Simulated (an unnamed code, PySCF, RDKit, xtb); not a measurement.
**SiH3TeClO: a search for the lowest isomer**

Task: start from the formula SiH3TeClO, draw up candidate structures, narrow them down in stages, and characterise the one that lies lowest at 1000 K.

The funnel: GFN2-xTB relaxations, single points with a density functional, relaxations at PBE0-D3(BJ)/def2-SVP, harmonic vibrations, and a last energy at a higher level. All values are calculated.

6 further runs of the same task are left out: 6 set aside as unsound or not needed.

**1. Candidates**

A program enumerates the bonding patterns with one Lewis structure each (two rings at most, one unusual centre or charged pair), with their diastereomers. O–O, O–halogen and N–halogen bonds and N–N–N chains are not drawn. That gives 21 candidates.

c001 O=[Si@H-](Cl)[TeH2+]; c018 O/[TeH]=[SiH]/Cl; c047 O[Si-](Cl)[TeH2+]; c092 [OH2+][SiH-][Te]Cl; c101 O=[TeH][SiH2]Cl; c150 [SiH2-][OH+][Te]Cl; c246 Cl[Te@@H]1O[SiH2]1; c281 [OH2+][Si-](Cl)[TeH]; c421 O[SiH2][Te]Cl; c527 O[Si@H](Cl)[TeH]; c568 O[Te](=[SiH2])Cl; c631 O[Te@H](#[SiH])Cl; c657 O/[TeH]=[SiH]\Cl; c662 [SiH3]O[Te]Cl; c704 O=[Te@H](=[SiH2])Cl; c773 O/[SiH]=[TeH]\Cl; c803 Cl[SiH-][OH+][TeH]; c811 Cl[SiH2]O[TeH]; c858 O/[SiH]=[TeH]/Cl; c891 O[Te][SiH2]Cl; c987 O=[Te]([SiH3])Cl.

Candidates are built by distance geometry, with a force field where one applies, in up to four conformers (letters a to d). 11 starts with atoms placed at random are added, to find patterns that the rules miss.

**2. First filter: tight binding**

All 41 starts are relaxed the same way. One of them, c246a (enumerated, embedded by distance geometry and UFF), in full:

The input, start.xyz:

```xyz
7
c246a
Cl    -1.020035    -0.386062     2.312090
O     -0.433277     0.568504    -0.608223
Si     1.154903     0.487407    -0.234096
Te    -0.575909     1.704801     1.125757
H     -2.113964     1.702410     0.495661
H      1.586013    -0.832144     0.240877
H      2.019975     1.357368    -1.174756
```

Run with:

```bash
$ xtb start.xyz --gfn 2 --opt
```

The log of the run, cut to the lines that bear on the results:

```text
* xtb version 6.7.1
[...]
          :  # basis functions                  37          :
[...]
          :  # electrons                        26          :
[...]
          :  Hamiltonian                  GFN2-xTB          :
[...]
          :  net charge                          0          :
          :  unpaired electrons                  0          :
[...]
   *** convergence criteria satisfied after 23 iterations ***
[...]
   *** GEOMETRY OPTIMIZATION CONVERGED AFTER 65 ITERATIONS ***
[...]
   *** convergence criteria satisfied after 3 iterations ***
[...]
         ::                     SUMMARY                     ::
         :::::::::::::::::::::::::::::::::::::::::::::::::::::
         :: total energy             -15.052131953016 Eh    ::
         :: gradient norm              0.000843301201 Eh/a0 ::
         :: HOMO-LUMO gap              1.589171138767 eV    ::
         ::.................................................::
         :: SCC energy               -15.114370207014 Eh    ::
         :: -> isotropic ES            0.039426661731 Eh    ::
         :: -> anisotropic ES          0.006756166177 Eh    ::
         :: -> anisotropic XC         -0.012372751795 Eh    ::
         :: -> dispersion             -0.004729082201 Eh    ::
         :: repulsion energy           0.062238253998 Eh    ::
         :: add. restraining           0.000000000000 Eh    ::
         :: total charge              -0.000000000000 e     ::
         :::::::::::::::::::::::::::::::::::::::::::::::::::::
[...]
        13        2.0000           -0.3385321              -9.2119 (HOMO)
        14                         -0.2801312              -7.6228 (LUMO)
[...]
          | TOTAL ENERGY              -15.052131953016 Eh   |
          | GRADIENT NORM               0.000843301201 Eh/α |
          | HOMO-LUMO GAP               1.589171138767 eV   |
           -------------------------------------------------
[...]
```

**3. What the search left**

41 of the 41 relaxations converged; 3 ended on a minimum already found. 38 distinct structures remain, the lowest 22 here:

```csv
label,start,SMILES after,spin,energy (kcal/mol),note
c803b,drawn,O[Si@H](Cl)[TeH],singlet,0.0,bonds changed
c858a,drawn,O[Si@H](Cl)[TeH],singlet,0.1,bonds changed
c421b,drawn,O[SiH2][Te]Cl,singlet,6.1,
c811b,drawn,Cl[SiH2]O[TeH],singlet,6.2,
c421a,drawn,O[SiH2][Te]Cl,singlet,6.3,
c001a,drawn,[O][SiH]([Cl])[TeH2] ‡,singlet,6.6,
c811a,drawn,Cl[SiH2]O[TeH],singlet,6.7,
c150a,drawn,O[SiH2][Te]Cl,singlet,7.1,bonds changed
c246a,drawn,Cl[TeH].O=[SiH2],singlet,10.2,loosely bound
c662a,drawn,[SiH3]O[Te]Cl,singlet,11.2,
c150b,drawn,Cl[TeH].O=[SiH2],singlet,11.8,fell apart
c151,random,[OH][Si]([Cl])[TeH2] ‡,singlet,24.6,
c047b,drawn,[OH][Si]([Cl])[TeH2] ‡,singlet,26.4,
c047a,drawn,[OH][Si]([Cl])[TeH2] ‡,singlet,27.0,
c891b,drawn,O[Te][SiH2]Cl,singlet,28.0,
c891a,drawn,O[Te][SiH2]Cl,singlet,30.1,
c146,random,Cl.O[SiH]=[Te],singlet,36.8,loosely bound
c773a,drawn,[OH][SiH][TeH][Cl] ‡,singlet,39.9,
c704a,drawn,O=[TeH][SiH2]Cl,singlet,42.6,bonds changed
c987a,drawn,O=[Te]([SiH3])Cl,singlet,43.0,
c101a,drawn,O=[TeH][SiH2]Cl,singlet,44.1,
c352,random,[Cl][Si][O][TeH].[H][H] ‡,singlet,50.3,fell apart
```

‡ marks the bonded skeleton alone, with all bonds drawn single: no Lewis structure was assigned that passes a check against the bond lengths.

**4. Screening with a density functional**

A choice of the minima (the low ones first, few conformers of a pattern, up to a cap) and the lowest that fell apart get a single point at r2SCAN-D4/def2-SVP on the tight-binding geometry, and one at HF/STO-3G for comparison. The lowest singlets are also tried as triplets at the same geometry (label ending in t). Within 25 kcal/mol but not screened, among others: c150a. The first, c803b:

The input, input.yaml:

```yaml
crystal:
  periodic: [false, false, false]
  atoms:
    - {symbol: Cl, position_ang: [-1.820581, 2.648479, 0.142685]}
    - {symbol: O, position_ang: [-0.643024, -0.082608, 0.559166]}
    - {symbol: Si, position_ang: [-1.552316, 0.743425, -0.497830]}
    - {symbol: Te, position_ang: [-3.729823, -0.412482, -0.554974]}
    - {symbol: H, position_ang: [-0.835764, 0.853798, -1.761815]}
    - {symbol: H, position_ang: [0.211840, 0.223620, 0.854423]}
    - {symbol: H, position_ang: [-2.983055, -1.857050, -0.744350]}
basis:
  gaussian:
    orbitals: def2-SVP
scf:
  lower_state_search: off
output: {orbitals: {seedname: orbitals}}
hamiltonian:
  xc: r2scan
  dispersion: d4
```

Run with:

```bash
$ dft run input.yaml --threads 1 --pin off --max-ram 2610MiB --events-out events.jsonl --progress --plain --runs-dir runs
```

The log of the run, cut to the lines that bear on the results:

```text
Warning: RAYON_NUM_THREADS=1 ignored (pool sized by the plan → 1); use --threads N
Functional definition: r2SCAN
  name "r2SCAN"
[...]
1028 factors; their error is unknown
[...]
mean field -29784.47086852 eV, -1094.5591157787 hartree, gradient 2.1e-6 eV, S^2 0.000000; 0 other end points of the search recorded, 0 dependent functions left out
reference -29784.47087710 eV, -1094.5591160940 hartree; 33, 33 occupied and 58, 58 virtual orbitals, 1028 factors
Total energy: -29784.51871047 eV, -1094.5608739381 hartree
Checks for a lower state left out: stability, starts, cluster_reference, orbital_swaps, neighbouring_geometries, increment
```

Run time: 8.8 s. Hardware: 1 thread of Intel Xeon at 2.50GHz (Skylake/Cascade Lake), shared host; peak memory 0.13 GiB.

Relative energies in kcal/mol, each column from its lowest structure that stays in one piece:

```csv
label,SMILES,spin,GFN2-xTB,HF/STO-3G,r2SCAN-D4/def2-SVP
c858a,O[Si@H](Cl)[TeH],singlet,0.1,0.0,0.0
c803b,O[Si@H](Cl)[TeH],singlet,0.0,1.2,2.0
c421a,O[SiH2][Te]Cl,singlet,6.3,16.3,28.5
c421b,O[SiH2][Te]Cl,singlet,6.1,19.0,31.3
c811b,Cl[SiH2]O[TeH],singlet,6.2,32.7,35.6
c811a,Cl[SiH2]O[TeH],singlet,6.7,34.7,37.0
c151,[OH][Si]([Cl])[TeH2] ‡,singlet,24.6,59.9,47.5
c001a,[O][SiH]([Cl])[TeH2] ‡,singlet,6.6,94.5,49.1
c662a,[SiH3]O[Te]Cl,singlet,11.2,46.8,58.4
c421at,O[SiH2][Te]Cl,triplet,–,–,69.7
c150b,Cl[TeH].O=[SiH2],singlet,11.8,112.7,77.7
c246a,Cl[TeH].O=[SiH2],singlet,10.2,109.6,79.1
c858at,O[Si@H](Cl)[TeH],triplet,–,–,97.7
```

‡ marks the bonded skeleton alone, with all bonds drawn single: no Lewis structure was assigned that passes a check against the bond lengths.

Measured from c858a, GFN2-xTB misplaces c246a by 69 kcal/mol against r2SCAN-D4/def2-SVP, so minima dropped on its energies alone could hide the lowest isomer.

**5. A second chance for lost patterns**

Some ordinary bonding patterns rearranged or fell apart under GFN2-xTB. Their starts are relaxed at r2SCAN-D4/def2-SVP instead (label ending in r). The first, c246ar:

The input, input.yaml:

```yaml
basis:
  gaussian:
    orbitals: def2-SVP
crystal:
  periodic: [false, false, false]
  atoms:
    - symbol: Cl
      position_ang: [-1.020035, -0.386062, 2.312090]
    - symbol: O
      position_ang: [-0.433277, 0.568504, -0.608223]
    - symbol: Si
      position_ang: [1.154903, 0.487407, -0.234096]
    - symbol: Te
      position_ang: [-0.575909, 1.704801, 1.125757]
    - symbol: H
      position_ang: [-2.113964, 1.702410, 0.495661]
    - symbol: H
      position_ang: [1.586013, -0.832144, 0.240877]
    - symbol: H
      position_ang: [2.019975, 1.357368, -1.174756]
hamiltonian:
  xc: r2scan
  dispersion: d4
scf:
  lower_state_search: "off"
relax:
  f_tol: 0.01
output: {orbitals: {seedname: orbitals}}
```

Run with:

```bash
$ dft run input.yaml --threads 1 --pin off --max-ram 2610MiB --events-out events.jsonl --progress --plain --runs-dir runs
```

The log of the run, cut to the lines that bear on the results:

```text
Warning: RAYON_NUM_THREADS=1 ignored (pool sized by the plan → 1); use --threads N
[...]
Functional definition: r2SCAN
  name "r2SCAN"
[...]
1028 factors; their error is unknown
[...]
mean field -29778.93077820 eV, -1094.3555212147 hartree, gradient 3.1e-6 eV, S^2 0.000000; 0 other end points of the search recorded, 0 dependent functions left out
[...]
reference -29778.93078720 eV, -1094.3555215454 hartree; 33, 33 occupied and 58, 58 virtual orbitals, 1028 factors
[...]
Atom 3 at    -0.712729     1.405199     1.129725 Å, force    -0.002612     0.004565    -0.000933 eV/Å
Atom 4 at    -1.705592     0.191565     0.567477 Å, force    -0.002297    -0.002519    -0.000576 eV/Å
Atom 5 at     0.991893    -0.884665    -0.841239 Å, force    -0.000021     0.003753    -0.000789 eV/Å
Atom 6 at     2.388341     1.086184    -0.334067 Å, force     0.003509    -0.005651     0.003487 eV/Å
Dipole moment:     0.357174    -0.151098    -0.286472 e Å
Checks for a lower state left out: stability, starts, cluster_reference, orbital_swaps, neighbouring_geometries, increment
```

Run time: 2.6 min. Hardware: 1 thread of Intel Xeon at 2.50GHz (Skylake/Cascade Lake), shared host; peak memory 0.15 GiB.

Energies at r2SCAN-D4/def2-SVP after that relaxation, from the lowest structure of the screen (which was not relaxed at this level):

```csv
label,SMILES,spin,energy (kcal/mol)
c246ar,[O][SiH2][TeH][Cl] ‡,singlet,63.8
```

‡ marks the bonded skeleton alone, with all bonds drawn single: no Lewis structure was assigned that passes a check against the bond lengths.

**6. Third filter: density-functional geometries**

3 candidates are relaxed at PBE0-D3(BJ)/def2-SVP (chosen among the lowest in one piece). The first, c858a:

The input, input.yaml:

```yaml
crystal:
  periodic: [false, false, false]
  atoms:
    - symbol: Cl
      position_ang: [1.373714, -1.380185, 0.535188]
    - symbol: O
      position_ang: [1.056336, 1.474557, -0.358123]
    - symbol: Si
      position_ang: [0.174405, 0.155820, -0.029145]
    - symbol: Te
      position_ang: [-1.446312, 0.513047, 1.816706]
    - symbol: H
      position_ang: [1.599421, 1.917116, 0.290300]
    - symbol: H
      position_ang: [-0.361161, -0.120531, -1.346767]
    - symbol: H
      position_ang: [-1.787472, 2.019775, 1.256080]
basis:
  gaussian:
    orbitals: def2-SVP
magnetization:
  spin_polarized: false
  initial_magnetization: 0
hamiltonian:
  xc: {name: PBE0}
  dispersion: d3bj
scf:
  lower_state_search: off
relax:
  f_tol: 0.003
```

Run with:

```bash
$ dft run input.yaml --threads 1 --pin off --max-ram 2610MiB --events-out events.jsonl --progress --plain --runs-dir runs
```

The log of the run:

```text
Warning: RAYON_NUM_THREADS=1 ignored (pool sized by the plan → 1); use --threads N
The last accepted step is kept in runs//last_step.txt (removed where the run ends without a failure and the disk answers)
Functional definition: PBE0
  name "PBE0"
  parameter a = 0.25
  parameter kappa = 0.804
  parameter beta = 0.06672455060314922
  exchange = (1 - a)*pbe_x(kappa = kappa, mu = beta*pi^2/3) + a*exact_x
  correlation = pbe_c(beta = beta)
these checks for a lower state are left out or cut short: stability, starts, cluster_reference, orbital_swaps, neighbouring_geometries, increment
1024 factors; integrals over basis functions are off by at most 4.9e-4 eV
mean field evaluation 1: about -29771.2116 eV, gradient 4.6e1 eV
mean field evaluation 2: about -29763.5946 eV, gradient 7.8e1 eV
mean field evaluation 4: about -29774.8373 eV, gradient 1.8e0 eV
mean field evaluation 8: about -29774.8424 eV, gradient 1.2e-1 eV
mean field evaluation 16: about -29774.8424 eV, gradient 4.1e-6 eV
mean field -29774.84243017 eV, -1094.2052771957 hartree, gradient 4.7e-6 eV, S^2 0.000000; 0 other end points of the search recorded, 0 dependent functions left out
the calculation of the forces begins
reference -29774.84245315 eV, -1094.2052780402 hartree; 33, 33 occupied and 58, 58 virtual orbitals, 1024 factors
relax step   1: F+E_penalty+E_count = -29775.03471625 eV  Δ(F+E_penalty+E_count) = +0.000e0 eV  max|allowed force component| = 8.722e-1 eV/Å  Δτ_max = 0.0000 Å  (15 SCF iters, accepted)
these checks for a lower state are left out or cut short: stability, starts, cluster_reference, orbital_swaps, neighbouring_geometries, increment
1024 factors; integrals over basis functions are off by at most 4.8e-4 eV
mean field -29774.91557660 eV, -1094.2079652773 hartree, gradient 2.4e-6 eV, S^2 0.000000; 0 other end points of the search recorded, 0 dependent functions left out
the calculation of the forces begins
reference -29774.91559970 eV, -1094.2079661262 hartree; 33, 33 occupied and 58, 58 virtual orbitals, 1024 factors
relax step   2: F+E_penalty+E_count = -29775.10751949 eV  Δ(F+E_penalty+E_count) = -7.280e-2 eV  max|allowed force component| = 3.825e-1 eV/Å  Δτ_max = 0.0870 Å  (19 SCF iters, accepted)
these checks for a lower state are left out or cut short: stability, starts, cluster_reference, orbital_swaps, neighbouring_geometries, increment
1024 factors; integrals over basis functions are off by at most 4.9e-4 eV
mean field -29774.93051200 eV, -1094.2085141432 hartree, gradient 2.9e-6 eV, S^2 0.000000; 0 other end points of the search recorded, 0 dependent functions left out
the calculation of the forces begins
reference -29774.93053512 eV, -1094.2085149927 hartree; 33, 33 occupied and 58, 58 virtual orbitals, 1024 factors
relax step   3: F+E_penalty+E_count = -29775.12171770 eV  Δ(F+E_penalty+E_count) = -1.420e-2 eV  max|allowed force component| = 2.306e-1 eV/Å  Δτ_max = 0.0672 Å  (20 SCF iters, accepted)
[... 6 lines left out ...]
relax step   4: F+E_penalty+E_count = -29775.12677573 eV  Δ(F+E_penalty+E_count) = -5.058e-3 eV  max|allowed force component| = 1.706e-1 eV/Å  Δτ_max = 0.0262 Å  (20 SCF iters, accepted)
[... 5 lines left out ...]
relax step   5: F+E_penalty+E_count = -29775.13222222 eV  Δ(F+E_penalty+E_count) = -5.446e-3 eV  max|allowed force component| = 1.229e-1 eV/Å  Δτ_max = 0.0316 Å  (20 SCF iters, accepted)
[... 5 lines left out ...]
relax step   6: F+E_penalty+E_count = -29775.13869431 eV  Δ(F+E_penalty+E_count) = -6.472e-3 eV  max|allowed force component| = 1.964e-1 eV/Å  Δτ_max = 0.1573 Å  (18 SCF iters, accepted)
[... 5 lines left out ...]
relax step   7: F+E_penalty+E_count = -29775.14117769 eV  Δ(F+E_penalty+E_count) = -2.483e-3 eV  max|allowed force component| = 2.998e-2 eV/Å  Δτ_max = 0.0222 Å  (20 SCF iters, accepted)
[... 6 lines left out ...]
relax step   8: F+E_penalty+E_count = -29775.14126390 eV  Δ(F+E_penalty+E_count) = -8.621e-5 eV  max|allowed force component| = 1.098e-2 eV/Å  Δτ_max = 0.0054 Å  (14 SCF iters, accepted)
[... 5 lines left out ...]
relax step   9: F+E_penalty+E_count = -29775.14127253 eV  Δ(F+E_penalty+E_count) = -8.633e-6 eV  max|allowed force component| = 4.258e-3 eV/Å  Δτ_max = 0.0029 Å  (13 SCF iters, accepted)
these checks for a lower state are left out or cut short: stability, starts, cluster_reference, orbital_swaps, neighbouring_geometries, increment
1024 factors; integrals over basis functions are off by at most 4.7e-4 eV
mean field -29774.94908160 eV, -1094.2091965636 hartree, gradient 1.6e-6 eV, S^2 0.000000; 0 other end points of the search recorded, 0 dependent functions left out
the calculation of the forces begins
reference -29774.94910471 eV, -1094.2091974128 hartree; 33, 33 occupied and 58, 58 virtual orbitals, 1024 factors
relax step  10: F+E_penalty+E_count = -29775.14127475 eV  Δ(F+E_penalty+E_count) = -2.217e-6 eV  max|allowed force component| = 7.959e-4 eV/Å  Δτ_max = 0.0009 Å  (13 SCF iters, accepted)
Total energy: -29775.14129785 eV, -1094.2162603805 hartree
Atom 0 at     1.331816    -1.449847     0.516329 Å, force    -0.000178    -0.000322     0.000074 eV/Å
Atom 1 at     1.176433     1.504972    -0.380533 Å, force    -0.000298     0.000080    -0.000401 eV/Å
Atom 2 at     0.220091     0.200832    -0.053516 Å, force     0.000626     0.000391     0.000688 eV/Å
Atom 3 at    -1.292407     0.588974     1.890130 Å, force    -0.000500     0.000553    -0.000640 eV/Å
Atom 4 at     1.608521     1.920822     0.373612 Å, force    -0.000103     0.000000    -0.000028 eV/Å
Atom 5 at    -0.478785    -0.106454    -1.320361 Å, force    -0.000117     0.000094    -0.000103 eV/Å
Atom 6 at    -1.956737     1.920299     1.138579 Å, force     0.000570    -0.000796     0.000410 eV/Å
Dipole moment:    -0.036343     0.280838     0.100742 e Å
Checks for a lower state left out: stability, starts, cluster_reference, orbital_swaps, neighbouring_geometries, increment
```

It took 1.8 min on 1 thread of Intel Xeon at 2.50GHz (Skylake/Cascade Lake), shared host; peak memory 0.19 GiB.

Energy change by step (eV): 0.0000, -0.0728, -0.0870, -0.0921, -0.0975, -0.1040, -0.1065, -0.1065, -0.1066, -0.1066.

After the run. Bond lengths: Cl1–Si3 2.070 Å, O2–Si3 1.650 Å, Si3–Te4 2.493 Å, O2–H5 0.964 Å, Si3–H6 1.479 Å, Te4–H7 1.667 Å. Angles: Cl1–Si3–O2 111.9°, Cl1–Si3–Te4 103.6°, O2–Si3–Te4 112.5°, Cl1–Si3–H6 108.9°, O2–Si3–H6 105.6°, Te4–Si3–H6 114.4°, Si3–O2–H5 116.5°, Si3–Te4–H7 90.8°.

**7. After refinement**

```csv
label,spin,r2SCAN-D4/def2-SVP (kcal/mol),"PBE0-D3(BJ)/def2-SVP, relaxed (kcal/mol)",time
c858a,singlet,0.0,0.0,1.8 min
c803b,singlet,2.0,2.2,1.9 min
c421a,singlet,28.5,27.9,2.9 min
```

c858a: Bond lengths: Cl1–Si3 2.070 Å, O2–Si3 1.650 Å, Si3–Te4 2.493 Å, O2–H5 0.964 Å, Si3–H6 1.479 Å, Te4–H7 1.667 Å. Angles: Cl1–Si3–O2 111.9°, Cl1–Si3–Te4 103.6°, O2–Si3–Te4 112.5°, Cl1–Si3–H6 108.9°, O2–Si3–H6 105.6°, Te4–Si3–H6 114.4°, Si3–O2–H5 116.5°, Si3–Te4–H7 90.8°.

c803b: Bond lengths: Cl1–Si3 2.070 Å, O2–Si3 1.652 Å, Si3–Te4 2.477 Å, Si3–H5 1.488 Å, O2–H6 0.964 Å, Te4–H7 1.666 Å. Angles: Cl1–Si3–O2 111.6°, Cl1–Si3–Te4 105.3°, O2–Si3–Te4 108.9°, Cl1–Si3–H5 106.7°, O2–Si3–H5 110.2°, Te4–Si3–H5 114.0°, Si3–O2–H6 116.6°, Si3–Te4–H7 90.8°.

c421a: Bond lengths: O2–Si3 1.654 Å, Cl1–Te4 2.408 Å, Si3–Te4 2.524 Å, O2–H5 0.966 Å, Si3–H6 1.490 Å, Si3–H7 1.486 Å. Angles: O2–Si3–Te4 108.2°, Cl1–Te4–Si3 84.9°, O2–Si3–H6 112.5°, O2–Si3–H7 109.2°, Te4–Si3–H6 107.1°, Te4–Si3–H7 108.1°, Si3–O2–H5 113.8°, H6–Si3–H7 111.6°.

**8. Vibrations and thermal terms**

The lowest few in one piece go on as finalists. Harmonic vibrations at PBE0-D3(BJ)/def2-SVP test each finalist and give the zero-point energy and the thermal terms. The first, c858a:

The input, input.yaml:

```yaml
crystal:
  periodic: [false, false, false]
  atoms:
    - {symbol: Cl, position_ang: [1.331816, -1.449847, 0.516329]}
    - {symbol: O, position_ang: [1.176433, 1.504972, -0.380533]}
    - {symbol: Si, position_ang: [0.220091, 0.200832, -0.053516]}
    - {symbol: Te, position_ang: [-1.292407, 0.588974, 1.890130]}
    - {symbol: H, position_ang: [1.608521, 1.920822, 0.373612]}
    - {symbol: H, position_ang: [-0.478785, -0.106454, -1.320361]}
    - {symbol: H, position_ang: [-1.956737, 1.920299, 1.138579]}
basis:
  gaussian:
    orbitals: def2-SVP
magnetization:
  spin_polarized: false
hamiltonian:
  xc: pbe0
  dispersion: d3bj
scf:
  lower_state_search: "off"
phonons: {}
```

Run with:

```bash
$ dft run input.yaml --threads 1 --pin off --max-ram 2610MiB --events-out events.jsonl --progress --plain --runs-dir runs
```

The log of the run, cut to the lines that bear on the results:

```text
Warning: RAYON_NUM_THREADS=1 ignored (pool sized by the plan → 1); use --threads N
Functional definition: PBE0
  name "PBE0"
[...]
1025 factors; integrals over basis functions are off by at most 3.5e-4 eV
[...]
mean field -29774.94908201 eV, -1094.2091965785 hartree, gradient 5.6e-6 eV, S^2 0.000000; 0 other end points of the search recorded, 0 dependent functions left out
[...]
Atom 5 at    -0.478785    -0.106454    -1.320361 Å, force    -0.000119     0.000094    -0.000107 eV/Å
Atom 6 at    -1.956737     1.920299     1.138579 Å, force     0.000582    -0.000802     0.000418 eV/Å
Dipole moment:    -0.036342     0.280838     0.100742 e Å
Vibrations: 110.57 160.80 189.67 258.03 324.71 378.93 535.30 577.47 753.20 793.33 878.73 930.81 2141.64 2306.07 3909.83 cm⁻¹, zero-point energy 0.883331 eV
Checks for a lower state left out: stability, starts, cluster_reference, orbital_swaps, neighbouring_geometries, increment
```

It took 5.6 min on 1 thread of Intel Xeon at 2.50GHz (Skylake/Cascade Lake), shared host; peak memory 0.18 GiB.

**9. Thermal terms of the finalists**

At 1000 K and 1 atm, ideal gas, rigid rotor and harmonic oscillator:

```csv
label,SMILES,spin,point group,lowest mode (cm⁻¹),zero-point (kcal/mol),G − E (kcal/mol)
c858a,O[Si@H](Cl)[TeH],singlet,C1,111,20.4,-74.6
c803b,O[Si@H](Cl)[TeH],singlet,C1,107,20.1,-76.0
c421a,O[SiH2][Te]Cl,singlet,C1,61,20.9,-74.7
```

Chiral structures get −RT ln 2 for their mirror image.

(Part 1 of 2 ends here.)
